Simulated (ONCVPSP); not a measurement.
# Pseudopotential generation for platinum: ONCV, LDA (Perdew-Wang 92)

Task: generate the file, and judge it by its errors in other configurations, its logarithmic derivatives, its ghosts and its cutoff.

Method: ONCVPSP 4.0.1.1 (patched build), LDA (Perdew-Wang 92), scalar-relativistic.

## Step 1: The design

The settings as typed:

```json
{
 "element": "platinum (Pt, Z = 78)",
 "type": "optimised norm-conserving Vanderbilt (ONCV)",
 "frozen core": "[Kr] 4d10 4f14",
 "valence charge": "18",
 "reference configuration": "5s2 5p6 5d9 6s1",
 "partial waves": "5s+6s: rc 1.35 bohr, ncon 4, nbas 8, qcut 7.5 1/bohr, 2 projectors; 5p: rc 1.25 bohr, ncon 4, nbas 7, qcut 5.6 1/bohr, 1 projector; 5d: rc 2.00 bohr, ncon 3, nbas 7, qcut 9.2 1/bohr, 2 projectors, debl 0.7 Ha",
 "local potential": "polynomial inside 0.90 bohr (lpopt 5, dvloc0 0 Ha)",
 "core correction": "polynomial model core, fcfact 0.25"
}
```

The outer shells as boxes (Hund's rule for the drawing; the calculation is spin-unpolarised):

```
[Kr] core
4d [↑↓][↑↓][↑↓][↑↓][↑↓]
4f [↑↓][↑↓][↑↓][↑↓][↑↓][↑↓][↑↓]
5s [↑↓]
5p [↑↓][↑↓][↑↓]
5d [↑↓][↑↓][↑↓][↑↓][↑ ]
6s [↑ ]
```

The nodes and maxima of the atom's own shells, from an earlier all-electron run, set the scale for the radii.

All-electron outer shells of the reference configuration (LDA (PZ), scalar-relativistic, ld1.x):

| shell | level (eV) | outermost node (bohr) | outermost maximum (bohr) |
| --- | --- | --- | --- |
| 5s | -102.20 | 0.49 | 0.87 |
| 4f | -70.51 | – | 0.38 |
| 5p | -56.29 | 0.53 | 0.98 |
| 5d | -6.38 | 0.57 | 1.26 |
| 6s | -5.97 | 1.14 | 2.38 |
| 6p | -0.96 | 1.36 | 3.55 |

## Step 2: Generation

The input, Pt.dat:

```
# ATOM AND REFERENCE CONFIGURATION
# atsym  z   nc   nv     iexc    psfile
  Pt 78.00   10    4  -001012      upf
#
#   n    l    f
    1    0    2.00
    2    0    2.00
    2    1    6.00
    3    0    2.00
    3    1    6.00
    3    2   10.00
    4    0    2.00
    4    1    6.00
    4    2   10.00
    4    3   14.00
    5    0    2.00
    5    1    6.00
    5    2    9.00
    6    0    1.00
#
# PSEUDOPOTENTIAL AND OPTIMIZATION
# lmax
    2
#
#   l,   rc,      ep,       ncon, nbas, qcut
    0    1.35    0.00    4    8    7.50
    1    1.25    0.00    4    7    5.60
    2    2.00    0.00    3    7    9.20
#
# LOCAL POTENTIAL
# lloc, lpopt,  rc(5),   dvloc0
    4    5    0.90    0.00
#
# VANDERBILT-KLEINMAN-BYLANDER PROJECTORs
# l, nproj, debl
    0    2    3.10
    1    1    3.60
    2    2    0.70
#
# MODEL CORE CHARGE
# icmod, fcfact, rcfact
    1    0.25    0.00
#
# LOG DERIVATIVE ANALYSIS
# epsh1, epsh2, depsh
   -5.00    5.00    0.04
#
# OUTPUT GRID
# rlmax, drl
    6.00    0.01
#
# TEST CONFIGURATIONS
# ncnf
    4
# nvcnf
#   n    l    f
    4
    5    0    2.00
    5    1    6.00
    5    2    9.00
    6    0    0.00
#
    4
    5    0    2.00
    5    1    6.00
    5    2    8.00
    6    0    0.00
#
    4
    5    0    2.00
    5    1    6.00
    5    2    7.00
    6    0    0.00
#
    4
    5    0    2.00
    5    1    5.00
    5    2    9.00
    6    0    1.00
#
```

Started as:

```
$ oncvpsp.x < Pt.dat > Pt.out
```

Output in Pt.out (without the consistency checks and plot data):

```text
ONCVPSP  (Optimized Norm-Conservinng Vanderbilt PSeudopotential)
scalar-relativistic version 4.0.1.1, modified

#   n    l    f        energy (Ha)
    1    0    2.00    -2.8802521E+03
    2    0    2.00    -5.0603005E+02
    2    1    6.00    -4.3867820E+02
    3    0    2.00    -1.1884975E+02
    3    1    6.00    -9.9241054E+01
    3    2   10.00    -7.7952971E+01
    4    0    2.00    -2.5514891E+01
    4    1    6.00    -1.9082906E+01
    4    2   10.00    -1.1273897E+01
    4    3   14.00    -2.5909448E+00
    5    0    2.00    -3.7558498E+00
    5    1    6.00    -2.0684758E+00
    5    2    9.00    -2.3429091E-01
    6    0    1.00    -2.1908751E-01

Reference configufation results
  iterations    27
  all-electron total energy (Ha)   -1.84032374D+04

Begin loop to  construct optimized pseudo wave functions
and semi-local pseudopoentials for all angular momenta

Calculating optimized projector #   1

 for l=   0

    Fraction of norm inside rc  0.898145
    Optimizing pswf for qcut=   7.50 a_B^-1,  ecut=  28.11 Ha
    Residual kinetic energy error=  3.73D-04 Ha

    Energy error per electron        Cutoff
         Ha          eV             Ha
         0.01000     0.27211       20.81
         0.00100     0.02721       25.83
         0.00010     0.00272       64.17
         0.00001     0.00027      101.43

Calculating optimized projector #   2

 for l=   0

    Fraction of norm inside rc  0.041649
    Optimizing pswf for qcut=   7.50 a_B^-1,  ecut=  28.11 Ha
    Residual kinetic energy error=  1.50D-04 Ha

    Energy error per electron        Cutoff
         Ha          eV             Ha
         0.01000     0.27211       17.08
         0.00100     0.02721       23.71
         0.00010     0.00272       30.15
         0.00001     0.00027       71.45

Calculating optimized projector #   1

 for l=   1

    Fraction of norm inside rc  0.694542
    Optimizing pswf for qcut=   5.60 a_B^-1,  ecut=  15.70 Ha
    Residual kinetic energy error=  1.95D-02 Ha

    Energy error per electron        Cutoff
         Ha          eV             Ha
         0.01000     0.27211       33.18
         0.00100     0.02721       85.49
         0.00010     0.00272      100.66
         0.00001     0.00027      141.38

   Wellstate for l =  2  n =  6
     eigenvalue =   0.4657
     asymptotic potential =   0.9657
     half-point radius =  5.1030

Calculating optimized projector #   1

 for l=   2

    Fraction of norm inside rc  0.725975
    Optimizing pswf for qcut=   9.20 a_B^-1,  ecut=  42.35 Ha
    Residual kinetic energy error=  1.25D-09 Ha

    Energy error per electron        Cutoff
         Ha          eV             Ha
         0.01000     0.27211       15.06
         0.00100     0.02721       19.63
         0.00010     0.00272       23.64
         0.00001     0.00027       26.98

Calculating optimized projector #   2

 for l=   2

    Fraction of norm inside rc  0.111837
    Optimizing pswf for qcut=   9.20 a_B^-1,  ecut=  42.35 Ha
    Residual kinetic energy error=  2.52D-10 Ha

    Energy error per electron        Cutoff
         Ha          eV             Ha
         0.01000     0.27211       12.72
         0.00100     0.02721       17.73
         0.00010     0.00272       22.07
         0.00001     0.00027       25.82

Construct Vanderbilt / Kleinmman-Bylander projectors

B matrix Hermiticity error, ll=   0
   1   2    5.9923E-04

  Orthonormal projector coefficients  2.3577E+01  3.1763E+00

B matrix Hermiticity error, ll=   2
   1   2    7.1122E-05

  Orthonormal projector coefficients  9.6756E+00  8.5931E-01

Model core correction analysis
  based on d2Exc/dn_idn_j

d2excae - all-electron derivatives

   -2.643550D-02   -2.318187D-02   -1.174802D-02   -1.615992D-03
   -2.318191D-02   -2.269719D-02   -1.403090D-02   -2.101213D-03
   -1.174809D-02   -1.403095D-02   -1.267455D-02   -3.209091D-03
   -1.616003D-03   -2.101219D-03   -3.209136D-03   -1.746144D-03

d2excps - pseudofunction derivatives with no core correction

   -4.469588D-02   -3.478873D-02   -1.567732D-02   -2.995452D-03
   -3.478963D-02   -3.070223D-02   -1.706675D-02   -2.922461D-03
   -1.567776D-02   -1.706693D-02   -1.400195D-02   -3.466949D-03
   -2.995664D-03   -2.922504D-03   -3.466997D-03   -1.867829D-03

rms 2nd derivative error    6.723842E-03

Polynomial model core charge

d2excps - pseudofunction derivatives with core correction

   -2.635876D-02   -2.326370D-02   -1.215492D-02   -1.676539D-03
   -2.326371D-02   -2.290168D-02   -1.439962D-02   -2.144909D-03
   -1.215498D-02   -1.439967D-02   -1.289200D-02   -3.241821D-03
   -1.676548D-03   -2.144913D-03   -3.241866D-03   -1.753172D-03

rms 2nd derivative error    2.128301E-04

Pseudoatom total energy -121.183844

Diagnostic tests using Vanderbilt-Kleinman-Bylander pseudopotentials
  1 or more projectors used as specified by nproj input data

   l    rcore       rmatch      e in        delta e   norm test  slope test

   0   1.3574876   1.3987039  -3.7558498  -0.0000162   1.0002143   1.0002117
   0   1.3574876   1.3987039  -0.2190875   0.0000128   1.0000925   1.0000612

   1   1.2559204   1.2940529  -2.0684758  -0.0000315   0.9999929   1.0000240

   2   2.0026480   2.0634527  -0.2342909  -0.0000013   1.0000938   1.0001016
   2   2.0026480   2.0634527   0.4657091   0.0000052   1.0002306   1.0002306

 Testing for bound ghosts
   n   l    E NL Schr. Eq   E Basis Diag.   E Cutoff

   1   0       -3.755866       -3.755862    143.21
       0                       -1.408960    143.21  WARNING - GHOST(-)
   2   0       -0.219075       -0.093378    143.21

   2   1       -2.068507       -2.068050     98.04

   3   2       -0.234292       -0.233336     64.44

 Testing for highly-localized positive-energy ghosts
       l    <radius>/rc     E Basis Diag.   E Cutoff

       1        0.879582        1.354160     98.04  WARNING - GHOST(+)

Test configuration 0

   n   l     f        eae           eps        diff
   1   0  2.0000-2880.25205183
   2   0  2.0000 -506.03004782
   2   1  6.0000 -438.67820375
   3   0  2.0000 -118.84974509
   3   1  6.0000  -99.24105443
   3   2 10.0000  -77.95297061
   4   0  2.0000  -25.51489100
   4   1  6.0000  -19.08290584
   4   2 10.0000  -11.27389747
   4   3 14.0000   -2.59094482
   5   0  2.0000   -3.75584978   -3.75586600   -1.62D-05
   5   1  6.0000   -2.06847579   -2.06850728   -3.15D-05
   5   2  9.0000   -0.23429091   -0.23429217   -1.26D-06
   6   0  1.0000   -0.21908751   -0.21907473    1.28D-05

    Total energies and differences
      AE_ref= -1.84032374D+04  AE_tst= -1.84032374D+04  dif=  0.00D+00
      PS_ref= -1.21183844D+02  PS_tst= -1.21183844D+02  dif=  5.68D-14
      PSP excitation error= -5.68D-14

Test configuration 1

   n   l     f        eae           eps        diff
   1   0  2.0000-2880.55721376
   2   0  2.0000 -506.33242516
   2   1  6.0000 -438.98065521
   3   0  2.0000 -119.15286410
   3   1  6.0000  -99.54417528
   3   2 10.0000  -78.25581593
   4   0  2.0000  -25.81842067
   4   1  6.0000  -19.38643600
   4   2 10.0000  -11.57735517
   4   3 14.0000   -2.89450704
   5   0  2.0000   -4.06076041   -4.06147185   -7.11D-04
   5   1  6.0000   -2.37492282   -2.37522191   -2.99D-04
   5   2  9.0000   -0.53628814   -0.53625826    2.99D-05

    Total energies and differences
      AE_ref= -1.84032374D+04  AE_tst= -1.84028869D+04  dif=  3.50D-01
      PS_ref= -1.21183844D+02  PS_tst= -1.20833218D+02  dif=  3.51D-01
      PSP excitation error= -1.51D-04

Test configuration 2

   n   l     f        eae           eps        diff
   1   0  2.0000-2881.02954710
   2   0  2.0000 -506.80609368
   2   1  6.0000 -439.45428084
   3   0  2.0000 -119.62541356
   3   1  6.0000 -100.01672073
   3   2 10.0000  -78.72861633
   4   0  2.0000  -26.29049736
   4   1  6.0000  -19.85848765
   4   2 10.0000  -12.04940143
   4   3 14.0000   -3.36611719
   5   0  2.0000   -4.52765628   -4.52816520   -5.09D-04
   5   1  6.0000   -2.83555918   -2.83583222   -2.73D-04
   5   2  8.0000   -0.96190439   -0.96193868   -3.43D-05

    Total energies and differences
      AE_ref= -1.84032374D+04  AE_tst= -1.84021424D+04  dif=  1.09D+00
      PS_ref= -1.21183844D+02  PS_tst= -1.20088598D+02  dif=  1.10D+00
      PSP excitation error= -2.48D-04

Test configuration 3

   n   l     f        eae           eps        diff
   1   0  2.0000-2881.56578658
   2   0  2.0000 -507.34411878
   2   1  6.0000 -439.99229309
   3   0  2.0000 -120.16082620
   3   1  6.0000 -100.55212940
   3   2 10.0000  -79.26453412
   4   0  2.0000  -26.82449534
   4   1  6.0000  -20.39237114
   4   2 10.0000  -12.58318435
   4   3 14.0000   -3.89896654
   5   0  2.0000   -5.05131142   -5.05172803   -4.17D-04
   5   1  6.0000   -3.34975286   -3.35011440   -3.62D-04
   5   2  7.0000   -1.43557597   -1.43575104   -1.75D-04

    Total energies and differences
      AE_ref= -1.84032374D+04  AE_tst= -1.84009475D+04  dif=  2.29D+00
      PS_ref= -1.21183844D+02  PS_tst= -1.18893356D+02  dif=  2.29D+00
      PSP excitation error= -6.05D-04

Test configuration 4

   n   l     f        eae           eps        diff
   1   0  2.0000-2880.80586479
   2   0  2.0000 -506.56068819
   2   1  6.0000 -439.21076453
   3   0  2.0000 -119.37415621
   3   1  6.0000  -99.76568364
   3   2 10.0000  -78.47685527
   4   0  2.0000  -26.03807134
   4   1  6.0000  -19.60591661
   4   2 10.0000  -11.79593568
   4   3 14.0000   -3.10958141
   5   0  2.0000   -4.24451291   -4.24908293   -4.57D-03
   5   1  5.0000   -2.53997920   -2.54214646   -2.17D-03
   5   2  9.0000   -0.64913407   -0.64906538    6.87D-05
   6   0  1.0000   -0.53363741   -0.53390229   -2.65D-04

    Total energies and differences
      AE_ref= -1.84032374D+04  AE_tst= -1.84009428D+04  dif=  2.29D+00
      PS_ref= -1.21183844D+02  PS_tst= -1.18885601D+02  dif=  2.30D+00
      PSP excitation error= -3.64D-03
```

Run time: 4.9 s. Hardware: 1 thread of Neoverse-N1, shared host.

Partial waves on a coarse radial grid (AE all-electron, PS pseudo):

| r (bohr) | 5p AE | 5p PS | 5s AE | 5s PS |
| --- | --- | --- | --- | --- |
| 0.100 | 0.2603 | 0.0225 | 0.2454 | 0.0978 |
| 0.200 | 0.1061 | 0.0933 | 0.0978 | 0.2118 |
| 0.300 | -0.5191 | 0.2129 | -0.6350 | 0.3535 |
| 0.400 | -0.5276 | 0.3659 | -0.5107 | 0.5239 |
| 0.500 | -0.1259 | 0.5259 | 0.0700 | 0.7102 |
| 0.600 | 0.3511 | 0.6759 | 0.6420 | 0.8884 |
| 0.700 | 0.7341 | 0.8157 | 1.0228 | 1.0321 |
| 0.800 | 0.9777 | 0.9455 | 1.2006 | 1.1212 |
| 0.900 | 1.0946 | 1.0475 | 1.2244 | 1.1457 |
| 1.000 | 1.1157 | 1.0926 | 1.1512 | 1.1055 |
| 1.100 | 1.0731 | 1.0686 | 1.0273 | 1.0108 |
| 1.200 | 0.9928 | 0.9927 | 0.8846 | 0.8817 |
| 1.300 | 0.8939 | 0.8939 | 0.7425 | 0.7423 |
| 1.400 | 0.7890 | 0.7890 | 0.6117 | 0.6116 |
| 1.500 | 0.6863 | 0.6863 | 0.4969 | 0.4968 |
| 1.600 | 0.5903 | 0.5903 | 0.3992 | 0.3991 |
| 1.700 | 0.5033 | 0.5033 | 0.3180 | 0.3179 |
| 1.800 | 0.4263 | 0.4263 | 0.2516 | 0.2516 |
| 1.900 | 0.3591 | 0.3591 | 0.1980 | 0.1980 |
| 2.000 | 0.3012 | 0.3012 | 0.1552 | 0.1551 |
| 2.100 | 0.2517 | 0.2517 | 0.1211 | 0.1211 |
| 2.200 | 0.2097 | 0.2097 | 0.0943 | 0.0943 |
| 2.300 | 0.1743 | 0.1743 | 0.0732 | 0.0732 |
| 2.400 | 0.1446 | 0.1446 | 0.0567 | 0.0567 |
| 2.500 | 0.1198 | 0.1198 | 0.0439 | 0.0439 |
| 2.600 | 0.0991 | 0.0991 | 0.0339 | 0.0339 |

Densities times 4π (e/bohr³); a dash where the program caps the true core:

| r (bohr) | pseudo valence | true core | model core |
| --- | --- | --- | --- |
| 0.100 | 2.292 | – | 116.7 |
| 0.300 | 6.255 | – | 107.2 |
| 0.500 | 12.6 | – | 74.76 |
| 0.700 | 16.42 | 48.94 | 33.73 |
| 0.900 | 16.4 | 8.881 | 8.79 |
| 1.100 | 12.11 | 1.851 | 1.851 |
| 1.300 | 7.197 | 0.4386 | 0.4386 |
| 1.500 | 4.075 | 0.1139 | 0.1139 |
| 1.700 | 2.339 | 0.0315 | 0.0315 |
| 1.900 | 1.393 | 0.009125 | 0.009125 |
| 2.100 | 0.8625 | 0.002739 | 0.002739 |
| 2.300 | 0.5519 | 0.0008466 | 0.0008466 |
| 2.500 | 0.3624 | 0.0002679 | 0.0002679 |

## Step 3: Transferability, from the output's test configurations

Energies count from the reference configuration 5s2 5p6 5d9 6s1; the error is all-electron less pseudo.

```tsv
valence configuration	charge	ΔE all-electron (eV)	error AE − PS (meV)
5s2 5p6 5d9 6s0	+1	9.537	-4.1
5s2 5p6 5d8 6s0	+2	29.796	-6.7
5s2 5p6 5d7 6s0	+3	62.311	-16
5s2 5p5 5d9 6s1	+1	62.439	-99
```

## Step 4: Scattering by logarithmic derivatives

Taken from the files of the generation run. The phase is arctan(r·R′/R) of the radial function R, unwrapped, with energies in Ha. A pole is an energy at which the radial function vanishes at the test radius. The pseudo phase is shifted by a multiple of π to meet the all-electron one at the reference energy. Levels narrower than the energy grid can be missing from the poles. The last column is the largest difference on the grid between −0.5 and +0.5 Ha.

| channel | radius (bohr) | reference (Ha) | poles AE | poles PS | window around the reference with phases within 0.05 rad (Ha) | largest difference near zero (rad) |
| --- | --- | --- | --- | --- | --- | --- |
| s | 1.37 | -0.22 | -2.59 | -2.59, -1.40 | above -1.4 | 0.000 |
| p | 1.27 | -2.07 | 0.84 | 0.19, 3.12 | below 0.2 | 0.059 |
| d | 2.03 | -0.23 | 0.40 | 0.40 | the whole range | 0.000 |

Phases (rad) along the scan:

| E (Ha) | p AE | p PS | d AE | d PS |
| --- | --- | --- | --- | --- |
| -4.96 | 0.821 | 0.795 | 1.381 | 1.381 |
| -4.48 | 0.611 | 0.576 | 1.368 | 1.368 |
| -4.00 | 0.270 | 0.228 | 1.353 | 1.353 |
| -3.52 | -0.209 | -0.242 | 1.333 | 1.333 |
| -3.04 | -0.668 | -0.682 | 1.307 | 1.307 |
| -2.56 | -0.980 | -0.982 | 1.271 | 1.271 |
| -2.08 | -1.172 | -1.172 | 1.215 | 1.215 |
| -1.60 | -1.296 | -1.298 | 1.115 | 1.115 |
| -1.12 | -1.382 | -1.388 | 0.872 | 0.872 |
| -0.64 | -1.445 | -1.459 | -0.111 | -0.111 |
| -0.16 | -1.494 | -1.522 | -1.244 | -1.244 |
| 0.32 | -1.534 | -1.593 | -1.542 | -1.542 |
| 0.80 | -1.568 | -1.716 | -1.688 | -1.688 |
| 1.28 | -1.598 | -2.735 | -1.821 | -1.821 |
| 1.76 | -1.627 | -4.482 | -2.020 | -2.020 |
| 2.24 | -1.653 | -4.622 | -2.500 | -2.502 |
| 2.72 | -1.681 | -4.680 | -3.597 | -3.601 |
| 3.20 | -1.708 | -4.718 | -4.208 | -4.211 |
| 3.68 | -1.738 | -4.747 | -4.425 | -4.427 |
| 4.16 | -1.771 | -4.773 | -4.530 | -4.532 |
| 4.64 | -1.810 | -4.798 | -4.594 | -4.596 |

## Step 5: Convergence and ghost test

Read off the output, the cutoffs (Ha) at which the residual kinetic energy of the hardest occupied pseudo-wave falls to 1 and 0.1 mHa per electron: 85 Ha and 101 Ha.

The program's own ghost test: GHOST(-) flagged for s at -38.3 eV; GHOST(+) flagged for p at 36.8 eV.

Cutoff (Ha) at which the first wave of each channel reaches a given error (Ha per electron):

| error | s | p | d |
| --- | --- | --- | --- |
| 1.0e-02 | 20.8 | 33.2 | 15.1 |
| 3.2e-03 | 23.3 | 73.2 | 17.4 |
| 1.0e-03 | 25.8 | 85.5 | 19.6 |
| 3.2e-04 | 29.9 | 93.4 | 21.7 |
| 1.0e-04 | 64.2 | 100.7 | 23.6 |
| 3.2e-05 | 92.2 | 124.9 | 25.4 |
| 1.0e-05 | 101.4 | 141.4 | 27.0 |

## Step 6: Results

| quantity | value |
| --- | --- |
| cutoffs for 1 and 0.1 mHa per electron, occupied waves | 85 Ha and 101 Ha |
| bound ghosts | s at -38.34 eV |
| GHOST(+) flags | p at 37 eV |
| largest test error (AE − PS) | -99 meV, for 5s2 5p5 5d9 6s1 |
| largest phase difference near zero energy, channels read | 0.059 rad |
| rms error of d²Exc/dn², without and with the model core | 6.72 and 0.21 mHa |

**Reading.** It has a bound ghost (s), a state that the atom doesn't have, and that rules the file out. By total energies transferability is fair: the largest error is 99 meV on 62.4 eV, for 5s2 5p5 5d9 6s1. That test lies far up in energy; among those under 40 eV, nearer to bonding, the largest error is 6.7 meV. It counts as very hard, with 85 Ha needed at the looser tolerance. At the looser tolerance the 5p wave is the slowest; 5s needs 26 Ha. Of the channels read, p scatters worst near zero energy, by up to 0.06 rad (at the energies tabulated). The program also flags highly localised states, GHOST(+) (p). All of this concerns the isolated atom, not yet a solid.
